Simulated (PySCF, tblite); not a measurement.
# C3H8B−: geometry, infrared bands, NMR shifts and spin-spin couplings

What infrared bands, NMR shifts and spin-spin couplings should C3H8B− (`[BH3-]/C=C/C`) show?

Computed with tblite 0.8.0 and PySCF 2.14.0, with density-fitted response routines of our own, on a single molecule in the gas phase. Atoms count from 0, in the outputs and in this text.

## 1. The molecule as given

12 atoms, charge -1, multiplicity 1; geometry from: force field or distance geometry start.

Bonds of the start (Å): B0–C1 1.58, C1–C2 1.34, C2–C3 1.51, B0–H4 1.18, B0–H5 1.18, B0–H6 1.19, C1–H7 1.09, C2–H8 1.09, C3–H9 1.12, C3–H10 1.09, C3–H11 1.11.

## 2. Geometry optimisation with GFN2-xTB

The job: settings as JSON, then the geometry in Å.

```
{"job": {"kind": "relax", "xc": "GFN2-xTB", "basis": "xTB"}, "charge": -1, "multiplicity": 1}
B      1.985700    -0.070100    -0.119600
C      0.450600    -0.461200    -0.110400
C     -0.502300     0.448600     0.110800
C     -1.963800     0.056300     0.112200
H      2.348600    -0.078300     1.000300
H      2.601600    -0.837300    -0.776200
H      2.057600     1.010700    -0.608800
H      0.158800    -1.497800    -0.253600
H     -0.221600     1.494000     0.268000
H     -2.629000     0.949300    -0.002000
H     -2.120800    -0.591800    -0.744600
H     -2.164400    -0.423200     1.097900
```

The run is started by

```bash
$ OMP_NUM_THREADS=1 python probes_run.py task.json out
```

The driver reads the jobs from task.json and runs them one after another.

What it wrote:

```text
step      E/eV     max force
  0    -323.16343    1.198
  1    -323.23466    0.834
  2    -323.28520    0.624
  3    -323.31017    0.392
  4    -323.32644    0.351
  5    -323.34219    0.408
  6    -323.35608    0.306
  7    -323.36522    0.235
  8    -323.37356    0.230
  9    -323.38069    0.211
 10    -323.38528    0.153
 11    -323.38754    0.120
 12    -323.38917    0.111
 13    -323.39103    0.132
 14    -323.39260    0.111
 15    -323.39345    0.067
 16    -323.39387    0.055
 17    -323.39421    0.061
 18    -323.39461    0.063
 19    -323.39499    0.050
 20    -323.39529    0.043
 21    -323.39558    0.055
 22    -323.39594    0.058
 23    -323.39642    0.057
 24    -323.39705    0.071
 25    -323.39788    0.089
 26    -323.39894    0.104
 27    -323.40026    0.107
 28    -323.40176    0.110
 29    -323.40332    0.098
 30    -323.40490    0.100
 31    -323.40655    0.098
 32    -323.40801    0.101
 33    -323.40909    0.095
 34    -323.40995    0.086
 35    -323.41060    0.109
 36    -323.41127    0.102
 37    -323.41221    0.100
 38    -323.41472    0.141
 39    -323.41614    0.135
 40    -323.41943    0.158
 41    -323.42339    0.190
 42    -323.42642    0.264
 43    -323.43253    0.382
 44    -323.43770    0.239
 45    -323.44460    0.179
 46    -323.44639    0.188
 47    -323.44800    0.089
 48    -323.44894    0.088
 49    -323.45056    0.089
 50    -323.45182    0.102
 51    -323.45312    0.088
 52    -323.45410    0.076
 53    -323.45511    0.101
 54    -323.45617    0.105
 55    -323.45690    0.107
 56    -323.45732    0.085
 57    -323.45780    0.045
 58    -323.45807    0.043
 59    -323.45837    0.064
 60    -323.45873    0.067
 61    -323.45927    0.069
 62    -323.45995    0.057
 63    -323.46063    0.061
 64    -323.46111    0.059
 65    -323.46142    0.065
 66    -323.46157    0.046
 67    -323.46177    0.048
 68    -323.46187    0.024
 69    -323.46193    0.014
 70    -323.46195    0.013
 71    -323.46200    0.014
 72    -323.46203    0.016
 73    -323.46206    0.015
 74    -323.46209    0.019
 75    -323.46213    0.018
 76    -323.46217    0.015
 77    -323.46220    0.014
 78    -323.46222    0.012
 79    -323.46224    0.013
 80    -323.46228    0.014
 81    -323.46232    0.016
 82    -323.46234    0.010
```

Step by step: (not every step is listed)

```csv
step,energy from step 0 (eV),largest force (eV/Å)
0,0.0000,1.1978
1,-0.0712,0.8343
2,-0.1218,0.6236
3,-0.1467,0.3921
4,-0.1630,0.3507
5,-0.1788,0.4075
6,-0.1927,0.3058
7,-0.2018,0.2352
8,-0.2101,0.2298
14,-0.2292,0.1105
20,-0.2319,0.0433
26,-0.2355,0.1042
32,-0.2446,0.1013
38,-0.2513,0.1409
44,-0.2743,0.2394
50,-0.2884,0.1023
56,-0.2939,0.0845
62,-0.2965,0.0573
68,-0.2984,0.0238
74,-0.2987,0.0191
77,-0.2988,0.0144
78,-0.2988,0.0122
79,-0.2988,0.0132
80,-0.2989,0.0142
81,-0.2989,0.0161
82,-0.2989,0.0095
```

Distances of close pairs at the start and the end, largest changes first:

```csv
bond,before (Å),after (Å),change (Å)
B0–H4,1.177,1.229,+0.052
B0–H5,1.183,1.229,+0.046
B0–H6,1.189,1.223,+0.035
B0–C1,1.584,1.614,+0.030
C3–H9,1.119,1.096,-0.023
C3–H11,1.114,1.096,-0.018
C1–C2,1.336,1.325,-0.011
C1–H7,1.086,1.097,+0.011
```

The next job starts from the end point, and lists it.

## 3. Harmonic vibrations with GFN2-xTB

The job: settings as JSON, then the geometry in Å.

```
{"job": {"kind": "ir", "xc": "GFN2-xTB", "basis": "xTB"}, "charge": -1, "multiplicity": 1}
B      2.046472    -0.060662    -0.132888
C      0.468834    -0.400733    -0.101084
C     -0.542528     0.430046     0.104704
C     -2.008460     0.064601     0.126231
H      2.608604    -0.714529     0.742790
H      2.503456    -0.400323    -1.221967
H      2.257087     1.130388     0.048410
H      0.191545    -1.449177    -0.268006
H     -0.350471     1.485323     0.278524
H     -2.565255     0.602755    -0.649324
H     -2.140465    -1.005133    -0.042424
H     -2.467620     0.316757     1.089006
```

What it wrote:

```text
mode    cm-1     km/mol
  1     116.8      0.16
  2     166.6      0.59
  3     199.1      3.69
  4     240.2      4.71
  5     448.8      2.89
  6     645.8     12.97
  7     768.6     10.81
  8     874.5     25.68
  9     912.6     16.70
 10     978.1     42.29
 11    1024.3      0.31
 12    1042.0      7.86
 13    1068.5     20.80
 14    1172.1    357.57
 15    1243.1     65.81
 16    1252.4    114.40
 17    1267.5     45.06
 18    1308.4     18.25
 19    1390.3     10.04
 20    1507.9      0.00
 21    1517.7      1.18
 22    1682.7      0.10
 23    2041.1    645.45
 24    2074.9    663.37
 25    2197.0    386.15
 26    2863.8    254.21
 27    2895.4    124.59
 28    2922.3    155.32
 29    2983.0      8.36
 30    2991.9    231.37
```

The strongest bands and the atoms that carry them (share of the mass-weighted mode):

```csv
cm⁻¹,km/mol,atoms
1172,357.6,"H5 28 %, H4 28 %, B0 22 %, H6 20 %"
2041,645.5,"H4 46 %, H5 45 %"
2075,663.4,"H6 43 %, H5 25 %, H4 24 %"
2197,386.1,"H6 51 %, H4 24 %, H5 23 %"
2864,254.2,H7 92 %
2895,124.6,"H11 47 %, H9 45 %"
2922,155.3,"H9 48 %, H11 46 %"
2992,231.4,"H8 66 %, H10 26 %"
```

## 4. NMR shieldings: PBE0/pcSseg-1

Settings changed since step 3:

```diff
@@ -1,2 +1,2 @@
-{"job": {"kind": "ir", "xc": "GFN2-xTB", "basis": "xTB"}, "charge": -1, "multiplicity": 1}
+{"job": {"kind": "nmr", "xc": "PBE0", "basis": "pcSseg-1"}, "charge": -1, "multiplicity": 1}
 B      2.046472    -0.060662    -0.132888
```

Level: GIAO PBE0/pcSseg-1 NMR shielding, non-relativistic, gas phase.

What it wrote:

```text
coarse grid: 9304 points
cycle   1  E = -143.6333475261  dE =  1.265e-01  |g| = 5.480e-01  |ddm| = 2.816e+00
cycle   2  E = -143.6119773307  dE =  2.137e-02  |g| = 6.368e-01  |ddm| = 1.861e+00
cycle   3  E = -143.7420338330  dE = -1.301e-01  |g| = 1.073e-01  |ddm| = 1.071e+00
cycle   4  E = -143.7447034016  dE = -2.670e-03  |g| = 3.382e-02  |ddm| = 1.036e-01
cycle   5  E = -143.7449717648  dE = -2.684e-04  |g| = 9.760e-03  |ddm| = 4.137e-02
cycle   6  E = -143.7450000384  dE = -2.827e-05  |g| = 1.499e-03  |ddm| = 1.197e-02
cycle   7  E = -143.7450005976  dE = -5.592e-07  |g| = 2.723e-04  |ddm| = 1.428e-03
final grid: 87808 points
cycle   8  E = -143.7691273656  dE = -2.274e-05  |g| = 6.210e-03  |ddm| = 2.111e-02
cycle   9  E = -143.7691251232  dE =  2.242e-06  |g| = 6.841e-03  |ddm| = 1.422e-02
cycle  10  E = -143.7691383842  dE = -1.326e-05  |g| = 3.650e-04  |ddm| = 7.518e-03
cycle  11  E = -143.7691384150  dE = -3.079e-08  |g| = 1.680e-04  |ddm| = 5.173e-04
cycle  12  E = -143.7691384218  dE = -6.824e-09  |g| = 6.063e-05  |ddm| = 1.896e-04
cycle  13  E = -143.7691384227  dE = -9.299e-10  |g| = 7.543e-06  |ddm| = 5.054e-05
converged SCF energy = -143.7691384227

GIAO shielding tensors (ppm)
atom      isotropic    diamagn.    paramagn.     s11        s22        s33       span
  0 B      136.767     184.904     -48.137    126.936    130.144    153.222     26.286
  1 C       14.608     251.467    -236.859   -123.641     22.801    144.665    268.305
  2 C       70.477     254.611    -184.134    -36.235    108.240    139.426    175.662
  3 C      159.472     248.090     -88.618    140.101    151.639    186.677     46.575
  4 H       30.577      29.504       1.073     28.791     29.614     33.325      4.534
  5 H       30.589      29.517       1.072     28.780     29.667     33.321      4.542
  6 H       30.724      30.081       0.643     28.889     30.423     32.859      3.970
  7 H       24.729      32.628      -7.899     18.836     26.468     28.884     10.048
  8 H       26.560      33.578      -7.018     24.142     25.917     29.622      5.480
  9 H       30.054      29.803       0.251     26.424     28.320     35.417      8.993
 10 H       30.485      31.120      -0.635     28.129     29.707     33.619      5.491
 11 H       30.066      29.809       0.256     26.442     28.334     35.421      8.978
```

It took 15 s on 1 thread of Intel Xeon at 2.70GHz, shared host; peak memory 0.51 GiB.

Shifts follow as δ = σ(reference) − σ, with reference shieldings (ppm) from runs at the same level and on the same kind of geometry: 1H TMS 31.72, 13C TMS 186.9, 11B BF3·OEt2 100.1. The references are single molecules in the gas phase. Atoms listed in one row are averaged.

```csv
atoms,environment,σ (ppm),δ (ppm)
C1,alkene CH,14.6,172.3
C2,alkene CH,70.5,116.4
C3,allylic methyl carbon,159.5,27.5
H7,hydrogen on an alkene CH,24.73,6.99
H8,hydrogen on an alkene CH,26.56,5.16
"H9, H10, H11",hydrogen on an allylic methyl carbon,30.20,1.52
"H4, H5, H6",hydrogen on a boron bonded to C,30.63,1.09
B0,"boron bonded to C, 3 H",136.8,-36.7
```

The run also stored atomic charges by several schemes (e):

```csv
atoms,Mulliken,IAO,Hirshfeld,ESP fit
B0,-0.01,-0.51,-0.21,-0.22
C1,-0.22,-0.19,-0.13,-0.22
C2,-0.30,-0.21,-0.11,-0.07
C3,-0.23,-0.42,-0.14,-0.35
```

Mayer bond orders: B0–C1 0.91, C1–C2 1.93, C2–C3 1.03.

## 5. Indirect couplings: B3LYP/pcJ-1

Settings changed since step 4:

```diff
@@ -1,2 +1,2 @@
-{"job": {"kind": "nmr", "xc": "PBE0", "basis": "pcSseg-1"}, "charge": -1, "multiplicity": 1}
+{"job": {"kind": "j", "xc": "B3LYP", "basis": "pcJ-1"}, "charge": -1, "multiplicity": 1}
 B      2.046472    -0.060662    -0.132888
```

With the program's defaults for keys left out, this is: B3LYP/pcJ-1 indirect spin-spin coupling, non-relativistic, gas phase.

What it wrote:

```text
coarse grid: 9304 points
cycle   1  E = -143.8424494478  dE =  8.165e-02  |g| = 6.008e-01  |ddm| = 2.574e+00
cycle   2  E = -143.7809096970  dE =  6.154e-02  |g| = 7.628e-01  |ddm| = 2.124e+00
cycle   3  E = -143.9675674324  dE = -1.867e-01  |g| = 1.219e-01  |ddm| = 1.369e+00
cycle   4  E = -143.9705566110  dE = -2.989e-03  |g| = 5.534e-02  |ddm| = 1.245e-01
cycle   5  E = -143.9712796779  dE = -7.231e-04  |g| = 1.283e-02  |ddm| = 5.482e-02
cycle   6  E = -143.9713270159  dE = -4.734e-05  |g| = 2.211e-03  |ddm| = 1.478e-02
cycle   7  E = -143.9713281727  dE = -1.157e-06  |g| = 3.803e-04  |ddm| = 1.831e-03
final grid: 87808 points
cycle   8  E = -144.0036000815  dE = -7.223e-05  |g| = 5.021e-03  |ddm| = 1.554e-02
cycle   9  E = -144.0035964810  dE =  3.601e-06  |g| = 6.051e-03  |ddm| = 9.880e-03
cycle  10  E = -144.0036062236  dE = -9.743e-06  |g| = 6.734e-04  |ddm| = 5.966e-03
cycle  11  E = -144.0036062311  dE = -7.546e-09  |g| = 6.461e-04  |ddm| = 1.013e-03
cycle  12  E = -144.0036063366  dE = -1.055e-07  |g| = 2.965e-05  |ddm| = 5.208e-04
cycle  13  E = -144.0036063368  dE = -1.760e-10  |g| = 1.344e-05  |ddm| = 4.079e-05
converged SCF energy = -144.0036063368

Indirect spin-spin couplings (Hz)
  i      j    bonds     total        FC       PSO       DSO        SD
  0 B    1 C    1     51.959    52.441    -1.144     0.176     0.486
  0 B    2 C    2      2.033     2.200    -0.110    -0.063     0.006
  0 B    3 C    3      6.233     6.200     0.077    -0.086     0.042
  0 B    4 H    1     84.632    83.877     0.040     0.601     0.113
  0 B    5 H    1     84.778    84.025     0.039     0.600     0.114
  0 B    6 H    1     88.460    87.777    -0.053     0.616     0.120
  0 B    7 H    2      1.774     1.905     0.190    -0.380     0.060
  0 B    8 H    3      5.453     5.604    -0.071    -0.061    -0.018
  0 B    9 H    4     -1.148    -1.142     0.292    -0.314     0.016
  0 B   10 H    4     -0.188    -0.203     0.266    -0.281     0.029
  0 B   11 H    4     -1.106    -1.100     0.293    -0.315     0.016
  1 C    2 C    1     70.611    79.904    -9.443     0.150         -
  1 C    3 C    2     -3.753    -3.295    -0.393    -0.065         -
  1 C    4 H    2     -6.182    -6.115    -0.066    -0.001         -
  1 C    5 H    2     -6.054    -5.979    -0.073    -0.002         -
  1 C    6 H    2     -2.523    -2.218    -0.257    -0.048         -
  1 C    7 H    1    124.062   123.037     0.305     0.720         -
  1 C    8 H    2      7.194     9.105    -1.413    -0.498         -
  1 C    9 H    3      5.158     5.307     0.261    -0.410         -
  1 C   10 H    3      5.285     5.640    -0.319    -0.036         -
  1 C   11 H    3      5.220     5.366     0.268    -0.414         -
  2 C    3 C    1     40.934    41.666    -0.897     0.164         -
  2 C    4 H    3      7.432     7.492     0.200    -0.260         -
  2 C    5 H    3      7.629     7.686     0.209    -0.266         -
  2 C    6 H    3      9.471     9.692    -0.228     0.007         -
  2 C    7 H    2     -1.062     0.874    -1.532    -0.404         -
  2 C    8 H    1    155.319   153.604     0.893     0.822         -
  2 C    9 H    2     -6.117    -6.156     0.251    -0.213         -
  2 C   10 H    2     -4.531    -4.392     0.077    -0.216         -
  2 C   11 H    2     -6.084    -6.119     0.247    -0.212         -
  3 C    4 H    4     -1.430    -1.415     0.189    -0.204         -
  3 C    5 H    4     -1.335    -1.320     0.190    -0.205         -
  3 C    6 H    4     -0.353    -0.344     0.197    -0.206         -
  3 C    7 H    3     13.309    13.452    -0.121    -0.021         -
  3 C    8 H    2     12.360    12.493     0.180    -0.314         -
  3 C    9 H    1    125.685   123.646     1.471     0.568         -
  3 C   10 H    1    127.928   126.083     1.255     0.590         -
  3 C   11 H    1    125.522   123.481     1.473     0.568         -
  4 H    5 H    2    -17.601   -17.666     1.279    -1.214         -
  4 H    6 H    2     -9.488    -9.529     1.278    -1.237         -
  4 H    7 H    3      3.733     3.762     0.441    -0.470         -
  4 H    8 H    4     -2.812    -2.697     0.719    -0.834         -
  4 H    9 H    5      3.645     3.719     0.900    -0.974         -
  4 H   11 H    5      4.461     4.529     0.572    -0.640         -
  5 H    6 H    2     -9.175    -9.216     1.286    -1.246         -
  5 H    7 H    3      3.877     3.905     0.413    -0.441         -
  5 H    8 H    4     -2.704    -2.588     0.743    -0.859         -
  5 H    9 H    5      4.401     4.469     0.574    -0.642         -
  5 H   11 H    5      3.388     3.462     0.900    -0.974         -
  6 H    7 H    3      8.368     8.515     1.954    -2.102         -
  6 H    8 H    4     -0.308    -0.324    -1.031     1.047         -
  7 H    8 H    3     15.616    16.183     2.729    -3.296         -
  7 H    9 H    4     -2.322    -2.152     1.019    -1.189         -
  7 H   10 H    4     -0.637    -0.629    -1.583     1.575         -
  7 H   11 H    4     -2.266    -2.096     1.042    -1.213         -
  8 H    9 H    3      3.371     3.467     0.708    -0.804         -
  8 H   10 H    3     11.734    11.873     2.829    -2.968         -
  8 H   11 H    3      3.489     3.582     0.679    -0.772         -
  9 H   10 H    2    -12.393   -12.502     2.823    -2.714         -
  9 H   11 H    2    -14.949   -15.112     2.851    -2.688         -
 10 H   11 H    2    -12.366   -12.474     2.822    -2.714         -
```

Wall time 22 s (1 thread of Intel Xeon at 2.70GHz, shared host); peak memory 0.75 GiB.

A choice of the couplings up to four bonds, sorted by the number of bonds, with means over like pairs; isotopes 11B, 13C, 1H:

```csv
pair,bonds,J (Hz),Fermi contact (Hz),dihedral (°)
C2–H8,1,155.3,153.6,–
C3–H9,1,126.4,124.4,–
C1–H7,1,124.1,123.0,–
B0–H4,1,86.0,85.2,–
C1–C2,1,70.6,79.9,–
B0–C1,1,52.0,52.4,–
C2–C3,1,40.9,41.7,–
H9–H10,2,-13.2,-13.4,–
C3–H8,2,12.4,12.5,–
H4–H5,2,-12.1,-12.1,–
C1–H8,2,7.2,9.1,–
C2–H9,2,-5.6,-5.6,–
C1–H4,2,-4.9,-4.8,–
C1–C3,2,-3.8,-3.3,–
B0–C2,2,2.0,2.2,–
B0–H7,2,1.8,1.9,–
H7–H8,3,15.6,16.2,180
C3–H7,3,13.3,13.5,0
C2–H4,3,8.2,8.3,–
B0–C3,3,6.2,6.2,-180
H8–H9,3,6.2,6.3,–
B0–H8,3,5.5,5.6,0
H4–H7,3,5.3,5.4,–
C1–H9,3,5.2,5.4,–
H4–H8,4,-1.9,-1.9,–
H7–H9,4,-1.7,-1.6,–
C3–H4,4,-1.0,-1.0,–
```

The spin-dipole term was solved for some atoms only; pairs without it lack that part.

Joined with the shifts from before (PBE0/pcSseg-1, unscaled), the couplings predict the line list below for 400 MHz. Couplings to quadrupolar nuclei are left out.

1H NMR δ 6.99 (m, 1H), 5.16 (dqq, J = 15.6, 6.2, 1.9 Hz, 1H), 1.52 (d of quint, J = 6.2, 1.8 Hz, 3H), 1.09 (br, 3H).

## 6. Outcome

```
                                                              quantity                       value
                             strongest single infrared mode (GFN2-xTB)       2075 cm⁻¹, 663 km/mol
                                          zero-point energy (GFN2-xTB)               59.8 kcal/mol
                                13C shifts against TMS (PBE0/pcSseg-1)      172.3, 116.4, 27.5 ppm
1H shifts against TMS (PBE0/pcSseg-1, means over atoms taken as alike)  6.99, 5.16, 1.52, 1.09 ppm
                           11B shifts against BF3·OEt2 (PBE0/pcSseg-1)                   -36.7 ppm
                           largest coupling of the table (B3LYP/pcJ-1)     1J(C,H) C2–H8, 155.3 Hz
```

What this shows: Over 82 steps the energy fell by 0.299 eV; of the close pairs, B0–H4 changed most, 1.177 to 1.229 Å. All 30 modes are real, so the xTB geometry is a minimum. The strongest single mode, at 2075 cm⁻¹, has its largest shares on H6, H5 and H4 (the list is cut at 3 atoms). GFN2-xTB is a fitted tight-binding method: band positions and strengths are rough. Its intensities can rank the bands wrongly. At PBE0/pcSseg-1: The largest span, 268 ppm, is at C1, where the paramagnetic term is -237 ppm. Of the pairs tabulated at B3LYP/pcJ-1, C2–H8 couples most strongly (155.3 Hz; Fermi contact 153.6 Hz).
